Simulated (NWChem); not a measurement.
System: C2HF3; SMILES FC=C(F)F

All runs: NWChem. Pople sets run with spherical d functions. Structure relaxed at the PBE0/def2-SVP level. Computed dipoles belong to the equilibrium geometry; the measured one is vibrationally averaged.

Measured dipole moment: 1.40 D (NIST CCCBDB, as tabulated in the package chemicals).

```json
[
 {"level": "B3LYP/STO-3G", "dipole moment (D)": "…", "computed − measured": "…"},
 {"level": "B3LYP/3-21G", "dipole moment (D)": "1.14", "computed − measured": "-0.26"},
 {"level": "B3LYP/6-31G*", "dipole moment (D)": "…", "computed − measured": "…"},
 {"level": "B3LYP/6-31+G*", "dipole moment (D)": "1.33", "computed − measured": "-0.07"},
 {"level": "B3LYP/def2-SVP", "dipole moment (D)": "1.15", "computed − measured": "-0.25"},
 {"level": "B3LYP/def2-SVPD", "dipole moment (D)": "1.26", "computed − measured": "-0.14"},
 {"level": "B3LYP/def2-TZVP", "dipole moment (D)": "1.20", "computed − measured": "-0.20"},
 {"level": "B3LYP/6-311++G**", "dipole moment (D)": "1.34", "computed − measured": "-0.06"},
 {"level": "B3LYP/aug-cc-pVTZ", "dipole moment (D)": "1.21", "computed − measured": "-0.19"}
]
```

Question: Fill in the missing entries.

Answer: 
- B3LYP/6-31G*, dipole moment (D): 1.08
- B3LYP/6-31G*, computed − measured: -0.32
- B3LYP/STO-3G, dipole moment (D): 0.47
- B3LYP/STO-3G, computed − measured: -0.93
